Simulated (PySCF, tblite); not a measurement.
**C2H11AsBN: geometry, infrared bands and NMR shifts**

Aim: predict the infrared bands and NMR shifts of C2H11AsBN (`C[As](C)[BH2-][NH3+]`).

Computed with tblite 0.8.0 and PySCF 2.14.0, with density-fitted response routines of our own, on a single molecule in the gas phase. Atoms are numbered from 0 throughout.

### Step 1. The starting structure

16 atoms, charge 0, multiplicity 1; geometry from: force field or distance geometry start.

Bonds of the start (Å): C0–As1 1.92, As1–C2 1.92, As1–B3 2.01, B3–N4 1.55, C0–H5 1.13, C0–H6 1.11, C0–H7 1.10, C2–H8 1.12, C2–H9 1.12, C2–H10 1.11, B3–H11 1.21, B3–H12 1.18, N4–H13 1.06, N4–H14 1.06, N4–H15 1.05.

### Step 2. Relaxing the molecule with GFN2-xTB

The job: settings as JSON, then the geometry in Å.

```
{"job": {"kind": "relax", "xc": "GFN2-xTB", "basis": "xTB"}, "charge": 0, "multiplicity": 1}
C     -1.612600    -1.684300    -0.251900
As    -0.556300    -0.129300     0.125200
C     -1.447200     1.572800     0.087300
B      1.344100    -0.141500    -0.541100
N      2.258900     0.264900     0.641900
H     -2.253800    -1.921900     0.642000
H     -2.309900    -1.529000    -1.101300
H     -0.990900    -2.572300    -0.423200
H     -2.488900     1.501900     0.498500
H     -0.926100     2.252600     0.802800
H     -1.555500     2.031600    -0.919300
H      1.664000    -1.274500    -0.817000
H      1.482400     0.591600    -1.459400
H      3.110700     0.777700     0.275800
H      1.701400     0.877500     1.301200
H      2.572000    -0.608800     1.127100
```

Started as:

```console
$ OMP_NUM_THREADS=1 python probes_run.py task.json out
```

One launch serves the whole session: the jobs run in the order shown.

Standard output:

```text
step      E/eV     max force
  0    -444.14338    4.274
  1    -444.64331    3.342
  2    -445.00473    1.579
  3    -445.11577    0.807
  4    -445.19356    0.453
  5    -445.21949    0.550
  6    -445.25962    0.622
  7    -445.29687    0.592
  8    -445.34858    0.537
  9    -445.40062    0.499
 10    -445.45032    0.545
 11    -445.48566    0.593
 12    -445.51461    0.487
 13    -445.54270    0.379
 14    -445.56726    0.328
 15    -445.59157    0.356
 16    -445.61447    0.418
 17    -445.63718    0.375
 18    -445.65664    0.252
 19    -445.66994    0.239
 20    -445.67974    0.223
 21    -445.68755    0.185
 22    -445.69242    0.172
 23    -445.69517    0.174
 24    -445.69730    0.160
 25    -445.70018    0.153
 26    -445.70411    0.151
 27    -445.70685    0.145
 28    -445.70932    0.115
 29    -445.71168    0.142
 30    -445.71445    0.160
 31    -445.71721    0.178
 32    -445.71943    0.161
 33    -445.72108    0.106
 34    -445.72261    0.097
 35    -445.72403    0.080
 36    -445.72518    0.099
 37    -445.72620    0.103
 38    -445.72733    0.101
 39    -445.72857    0.104
 40    -445.72973    0.107
 41    -445.73078    0.099
 42    -445.73201    0.092
 43    -445.73382    0.134
 44    -445.73639    0.143
 45    -445.73930    0.163
 46    -445.74190    0.146
 47    -445.74407    0.138
 48    -445.74749    0.181
 49    -445.75141    0.174
 50    -445.75652    0.176
 51    -445.75834    0.106
 52    -445.75946    0.099
 53    -445.76001    0.082
 54    -445.76138    0.071
 55    -445.76180    0.072
 56    -445.76236    0.056
 57    -445.76282    0.048
 58    -445.76330    0.053
 59    -445.76361    0.051
 60    -445.76386    0.034
 61    -445.76412    0.038
 62    -445.76446    0.048
 63    -445.76490    0.063
 64    -445.76542    0.070
 65    -445.76606    0.062
 66    -445.76677    0.053
 67    -445.76741    0.060
 68    -445.76787    0.068
 69    -445.76819    0.046
 70    -445.76844    0.041
 71    -445.76873    0.037
 72    -445.76916    0.070
 73    -445.76968    0.089
 74    -445.77020    0.072
 75    -445.77054    0.034
 76    -445.77073    0.034
 77    -445.77088    0.030
 78    -445.77104    0.041
 79    -445.77116    0.033
 80    -445.77128    0.026
 81    -445.77141    0.040
 82    -445.77159    0.044
 83    -445.77177    0.032
 84    -445.77191    0.028
 85    -445.77201    0.029
 86    -445.77212    0.034
 87    -445.77232    0.039
 88    -445.77264    0.046
 89    -445.77310    0.061
 90    -445.77371    0.073
 91    -445.77449    0.088
 92    -445.77551    0.108
 93    -445.77668    0.090
 94    -445.77758    0.044
 95    -445.77799    0.045
 96    -445.77818    0.053
 97    -445.77835    0.059
 98    -445.77856    0.036
 99    -445.77888    0.040
100    -445.77911    0.044
101    -445.77944    0.053
102    -445.77993    0.044
103    -445.78010    0.030
104    -445.78022    0.032
105    -445.78034    0.031
106    -445.78063    0.038
107    -445.78108    0.045
108    -445.78169    0.059
109    -445.78213    0.071
110    -445.78263    0.078
111    -445.78314    0.063
112    -445.78376    0.033
113    -445.78424    0.042
114    -445.78465    0.035
115    -445.78486    0.039
116    -445.78500    0.045
117    -445.78525    0.059
118    -445.78564    0.047
119    -445.78637    0.069
120    -445.78782    0.078
121    -445.78926    0.097
122    -445.79023    0.085
123    -445.79137    0.106
124    -445.79205    0.069
125    -445.79298    0.088
126    -445.79360    0.076
127    -445.79396    0.075
128    -445.79434    0.050
129    -445.79467    0.082
130    -445.79516    0.064
131    -445.79560    0.048
132    -445.79608    0.050
133    -445.79646    0.046
134    -445.79693    0.045
135    -445.79733    0.045
136    -445.79778    0.053
137    -445.79835    0.069
138    -445.79906    0.057
139    -445.79979    0.057
140    -445.80053    0.058
141    -445.80115    0.075
142    -445.80178    0.080
143    -445.80240    0.048
144    -445.80286    0.032
145    -445.80306    0.029
146    -445.80323    0.028
147    -445.80337    0.026
148    -445.80345    0.022
149    -445.80351    0.015
150    -445.80355    0.011
151    -445.80358    0.013
152    -445.80361    0.015
153    -445.80363    0.014
154    -445.80366    0.012
155    -445.80369    0.011
156    -445.80372    0.015
157    -445.80376    0.018
158    -445.80382    0.017
159    -445.80389    0.022
160    -445.80398    0.024
161    -445.80409    0.028
162    -445.80423    0.031
163    -445.80437    0.031
164    -445.80448    0.027
165    -445.80454    0.018
166    -445.80458    0.011
167    -445.80460    0.010
168    -445.80462    0.016
169    -445.80464    0.017
170    -445.80466    0.013
171    -445.80467    0.006
```

Step by step: (not every step is listed)

| step | energy from step 0 (eV) | largest force (eV/Å) |
| --- | --- | --- |
| 0 | 0.0000 | 4.2737 |
| 1 | -0.4999 | 3.3424 |
| 2 | -0.8614 | 1.5787 |
| 3 | -0.9724 | 0.8067 |
| 4 | -1.0502 | 0.4527 |
| 5 | -1.0761 | 0.5497 |
| 6 | -1.1162 | 0.6222 |
| 7 | -1.1535 | 0.5923 |
| 8 | -1.2052 | 0.5370 |
| 23 | -1.5518 | 0.1741 |
| 38 | -1.5840 | 0.1014 |
| 53 | -1.6166 | 0.0818 |
| 68 | -1.6245 | 0.0677 |
| 83 | -1.6284 | 0.0323 |
| 98 | -1.6352 | 0.0364 |
| 113 | -1.6409 | 0.0420 |
| 128 | -1.6510 | 0.0496 |
| 143 | -1.6590 | 0.0479 |
| 158 | -1.6604 | 0.0171 |
| 166 | -1.6612 | 0.0108 |
| 167 | -1.6612 | 0.0100 |
| 168 | -1.6612 | 0.0158 |
| 169 | -1.6613 | 0.0166 |
| 170 | -1.6613 | 0.0127 |
| 171 | -1.6613 | 0.0062 |

Close pairs (by a distance rule), those that changed most:

| bond | before (Å) | after (Å) | change (Å) |
| --- | --- | --- | --- |
| B3–N4 | 1.550 | 1.645 | +0.096 |
| As1–C2 | 1.922 | 2.002 | +0.080 |
| As1–B3 | 2.014 | 2.089 | +0.075 |
| C0–As1 | 1.917 | 1.978 | +0.061 |
| N4–H13 | 1.060 | 1.015 | -0.044 |
| N4–H14 | 1.059 | 1.016 | -0.043 |
| C0–H5 | 1.125 | 1.091 | -0.034 |
| C2–H8 | 1.122 | 1.089 | -0.033 |

The end geometry stands in the next job.

### Step 3. Vibrational analysis with GFN2-xTB

The job: settings as JSON, then the geometry in Å.

```
{"job": {"kind": "ir", "xc": "GFN2-xTB", "basis": "xTB"}, "charge": 0, "multiplicity": 1}
C     -1.704904    -1.471515    -0.511586
As    -0.557586    -0.644646     0.871090
C     -1.133837     1.236245     0.500507
B      1.199791    -0.567199    -0.255792
N      2.090294     0.654913     0.392377
H     -2.760405    -1.386563    -0.247815
H     -1.545958    -0.996538    -1.477169
H     -1.463164    -2.528686    -0.608348
H     -2.207930     1.327363     0.656904
H     -0.651174     1.949181     1.174676
H     -0.919218     1.524360    -0.528855
H      1.872939    -1.547873    -0.167253
H      1.000733    -0.253187    -1.390487
H      2.932824     0.811076    -0.151804
H      1.507728     1.486963     0.383748
H      2.332268     0.415049     1.348396
```

Standard output:

```text
mode    cm-1     km/mol
  1      56.2     25.34
  2     125.9      7.44
  3     150.3      7.99
  4     174.8      1.02
  5     191.5      0.88
  6     206.7      1.00
  7     235.9      6.87
  8     247.6      6.75
  9     467.9     40.71
 10     538.0     71.26
 11     569.1     50.37
 12     613.3     13.32
 13     659.2     47.58
 14     737.6     25.78
 15     748.7      4.22
 16     765.0     15.31
 17     808.8     12.64
 18     833.2     38.65
 19     840.4     66.80
 20     995.5     65.63
 21    1054.6    230.53
 22    1208.2    135.33
 23    1229.3    149.25
 24    1306.9      5.00
 25    1318.4      2.42
 26    1471.8      1.21
 27    1474.9      1.15
 28    1484.6      6.23
 29    1487.1     38.16
 30    1493.5     39.51
 31    1503.5     10.78
 32    2412.3    227.93
 33    2441.1    222.82
 34    2933.4     95.26
 35    2959.8     39.06
 36    2961.0     63.82
 37    2990.0     46.42
 38    2992.6     50.30
 39    2996.8     49.00
 40    3391.6      9.62
 41    3407.5     15.20
 42    3420.0     13.91
```

The strongest bands and the atoms that carry them (share of the mass-weighted mode):

| cm⁻¹ | km/mol | atoms |
| --- | --- | --- |
| 538 | 71.3 | C2 68 %, As1 17 % |
| 840 | 66.8 | H7 25 %, H6 19 %, H9 17 %, C0 12 % |
| 1055 | 230.5 | H12 42 %, H11 34 %, B3 16 % |
| 1208 | 135.3 | H14 24 %, H15 23 %, H13 22 %, N4 12 % |
| 1229 | 149.2 | H11 38 %, H12 38 % |
| 2412 | 227.9 | H12 82 % |
| 2441 | 222.8 | H11 84 %, H12 11 % |
| 2933 | 95.3 | H9 91 % |

### Step 4. Nuclear shieldings: PBE0/pcSseg-1

Settings changed since step 3:

```diff
@@ -1,2 +1,2 @@
-{"job": {"kind": "ir", "xc": "GFN2-xTB", "basis": "xTB"}, "charge": 0, "multiplicity": 1}
+{"job": {"kind": "nmr", "xc": "PBE0", "basis": "pcSseg-1"}, "charge": 0, "multiplicity": 1}
 C     -1.704904    -1.471515    -0.511586
```

Method: GIAO PBE0/pcSseg-1 NMR shielding, non-relativistic, gas phase.

Standard output:

```text
coarse grid: 55184 points
cycle   1  E = -2397.5078985569  dE = -6.947e-01  |g| = 8.053e-01  |ddm| = 3.454e+00
cycle   2  E = -2397.5076713469  dE =  2.272e-04  |g| = 6.754e-01  |ddm| = 1.069e+00
cycle   3  E = -2397.5850105063  dE = -7.734e-02  |g| = 1.313e-01  |ddm| = 6.039e-01
cycle   4  E = -2397.5890989101  dE = -4.088e-03  |g| = 2.983e-02  |ddm| = 1.706e-01
cycle   5  E = -2397.5893597084  dE = -2.608e-04  |g| = 6.969e-03  |ddm| = 4.298e-02
cycle   6  E = -2397.5893745568  dE = -1.485e-05  |g| = 1.567e-03  |ddm| = 9.704e-03
cycle   7  E = -2397.5893752955  dE = -7.387e-07  |g| = 4.606e-04  |ddm| = 2.650e-03
final grid: 116784 points
cycle   8  E = -2397.5893335594  dE = -9.298e-08  |g| = 5.680e-04  |ddm| = 2.417e-03
cycle   9  E = -2397.5893335171  dE =  4.228e-08  |g| = 7.309e-04  |ddm| = 1.125e-03
cycle  10  E = -2397.5893336228  dE = -1.057e-07  |g| = 4.393e-05  |ddm| = 5.996e-04
cycle  11  E = -2397.5893336233  dE = -4.875e-10  |g| = 1.154e-05  |ddm| = 6.460e-05
converged SCF energy = -2397.5893336233

GIAO shielding tensors (ppm)
atom      isotropic    diamagn.    paramagn.     s11        s22        s33       span
  0 C      175.307     248.189     -72.882    164.881    170.542    190.497     25.616
  1 As    1595.725    2875.965   -1280.240   1489.651   1511.796   1785.728    296.077
  2 C      176.643     250.871     -74.228    161.630    174.439    193.860     32.230
  3 B      115.854     190.378     -74.524    102.083    115.305    130.175     28.092
  4 N      227.503     316.999     -89.496    214.084    230.446    237.980     23.896
  5 H       30.735      29.744       0.991     25.373     27.532     39.298     13.925
  6 H       30.816      31.254      -0.437     25.410     29.099     37.941     12.531
  7 H       30.839      29.834       1.004     25.470     27.344     39.702     14.231
  8 H       30.560      30.628      -0.068     25.187     27.568     38.924     13.736
  9 H       31.379      31.606      -0.226     26.417     28.362     39.359     12.943
 10 H       31.200      32.293      -1.093     27.015     28.517     38.067     11.052
 11 H       28.939      31.376      -2.437     25.097     29.381     32.339      7.242
 12 H       29.495      31.800      -2.305     24.927     31.052     32.506      7.579
 13 H       28.421      27.823       0.598     21.016     23.943     40.302     19.286
 14 H       28.498      32.161      -3.663     20.142     28.966     36.386     16.244
 15 H       28.824      29.689      -0.864     22.276     26.057     38.141     15.865
```

Wall time 38 s (1 thread of Arm Neoverse N1, shared host); peak memory 0.75 GiB.

Shifts follow as δ = σ(reference) − σ, with reference shieldings (ppm) from runs at the same level and on the same kind of geometry: 1H TMS 31.72, 13C TMS 186.9, 15N NH3 267.7, 11B BF3·OEt2 100.1, 75As AsH3 1989. The references are single molecules in the gas phase, so shifts against H2O, NH3, PH3, H3PO4 or CFCl3 are not on the usual liquid scales and can be off by tens of ppm. Shifts against hydride references such as AlH4− lie on their own scale. Atoms listed in one row are averaged.

| atoms | environment | σ (ppm) | δ (ppm) |
| --- | --- | --- | --- |
| C0, C2 | methyl carbon bonded to As | 176.0 | 10.9 |
| H13, H14, H15 | hydrogen on a donor nitrogen of a Lewis adduct | 28.58 | 3.14 |
| H11, H12 | hydrogen on a boron bonded to As, N | 29.22 | 2.50 |
| H5, H6, H7, H8, H9, H10 | hydrogen on a methyl carbon bonded to As | 30.92 | 0.80 |
| As1 | arsenic bonded to 2 C, B | 1596 | 393 |
| B3 | boron bonded to As, N, 2 H | 115.9 | -15.8 |
| N4 | donor nitrogen of a Lewis adduct | 227.5 | 40.2 |

Charges from the same density, by scheme (e):

| atoms | Mulliken | IAO | Hirshfeld | ESP fit |
| --- | --- | --- | --- | --- |
| C0, C2 | -0.43 | -0.61 | -0.18 | -0.25 |
| As1 | -0.18 | 0.31 | 0.06 | -0.37 |
| B3 | -0.04 | -0.39 | -0.08 | 0.48 |
| N4 | -0.35 | -0.41 | -0.08 | -0.81 |

Mayer bond orders: C0–As1 1.02, As1–C2 0.98, As1–B3 0.92, B3–N4 0.60.

### Step 5. What came out

```
                                                               quantity                  value
                              strongest single infrared mode (GFN2-xTB)  1055 cm⁻¹, 231 km/mol
                                           zero-point energy (GFN2-xTB)          82.8 kcal/mol
13C shifts against TMS (PBE0/pcSseg-1, means over atoms taken as alike)               10.9 ppm
 1H shifts against TMS (PBE0/pcSseg-1, means over atoms taken as alike)   3.14, 2.50, 0.80 ppm
                               75As shifts against AsH3 (PBE0/pcSseg-1)                393 ppm
                            11B shifts against BF3·OEt2 (PBE0/pcSseg-1)              -15.8 ppm
                                 15N shifts against NH3 (PBE0/pcSseg-1)               40.2 ppm
```

In words: Over 171 steps the energy fell by 1.661 eV; of the close pairs, B3–N4 changed most, 1.550 to 1.645 Å. All 42 modes are real, so the xTB geometry is a minimum. The strongest single mode, at 1055 cm⁻¹, moves mainly H12 and H11. GFN2-xTB is a fitted tight-binding method: band positions and strengths are rough. Its intensities can rank the bands wrongly. At PBE0/pcSseg-1: The largest span, 296 ppm, is at As1, where the paramagnetic term is -1280 ppm. Spin-orbit coupling is left out, which matters for shieldings and couplings at and beside the heavy atoms.
